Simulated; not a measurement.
What does this script print? It uses the Python package of the program (0.2.0).

`ch5aln2o_bde.py`:
```python
import dft as az


def energy(molecule, charge=0, unpaired=0):
    calc = molecule.calculation().basis(gaussian="cc-pVDZ").functional("hf")
    if charge:
        calc = calc.charge(charge)
    if unpaired:
        calc = calc.spin("collinear", total=unpaired)
    report = calc.run(threads=1, backend="cpu").report
    if report["published_state_doubts"]:
        print("  doubts:", report["published_state_doubts"])
    return report["free_energy_ev"]

GEOMETRY = """
N    -1.89470   -0.33910    0.21310
C    -0.69830    0.04160    0.19180
N    -0.32120    1.34480    0.61410
Al    0.71780   -1.24710   -0.43500
O     2.42290   -0.81110   -0.47270
H    -2.68730    0.38000    0.52240
H     0.74670    1.61580    0.62290
H    -0.95280    2.05740    0.95390
H     0.18550   -2.68820   -0.88030
H     2.56450   -0.40520   -1.32740
"""

def without(molecule, index):
    rest = az.Crystal.molecule()
    for i, site in enumerate(molecule.cartesian_sites):
        if i != index:
            rest = rest.atom(site.symbol, site.position_ang)
    return rest

ch5aln2o = az.Crystal.molecule()
for line in GEOMETRY.strip().splitlines():
    symbol, *xyz = line.split()
    ch5aln2o = ch5aln2o.atom(symbol, [float(v) for v in xyz])

whole = energy(ch5aln2o, 0)
hydrogen = energy(az.Crystal.molecule().atom("H", (0, 0, 0)), 0, 1)
print(f"E(molecule) = {whole:.5f} eV, E(H) = {hydrogen:.5f} eV")
for index in [5, 7, 8]:
    radical = energy(without(ch5aln2o, index), 0, 1)
    print(f"H{index}: homolysis {(radical + hydrogen - whole):.3f} eV")
    anion = energy(without(ch5aln2o, index), -1)
    print(f"H{index}: loss of a proton {(anion - whole):.3f} eV")
```

Running `python ch5aln2o_bde.py` prints:
```text
E(molecule) = -12693.40586 eV, E(H) = -13.58606 eV
H5: homolysis 2.543 eV
H5: loss of a proton 17.597 eV
H7: homolysis 3.210 eV
H7: loss of a proton 17.409 eV
H8: homolysis 2.916 eV
H8: loss of a proton 17.040 eV
```

Total energies depend on the basis set; only differences at equal settings carry meaning. The geometry is a force-field or estimated start, not a minimum of this method, and the basis set is short of its limit. All parts are taken at fixed geometry, without zero-point energy. The expectation value of S² is noticeably off S(S+1) in at least one run, so that state is spin-contaminated. Hartree-Fock leaves correlation out, so bond, atomisation and ionisation energies come out well too low. Anions want diffuse functions, which this basis lacks. Hardware and time: 12 s on 1 thread of Intel(R) Xeon(R) 6975P-C (Granite Rapids), with other jobs on the host, peak memory 0.28 GiB.

(Lines on the test bed's own set-up are left out of the output.)
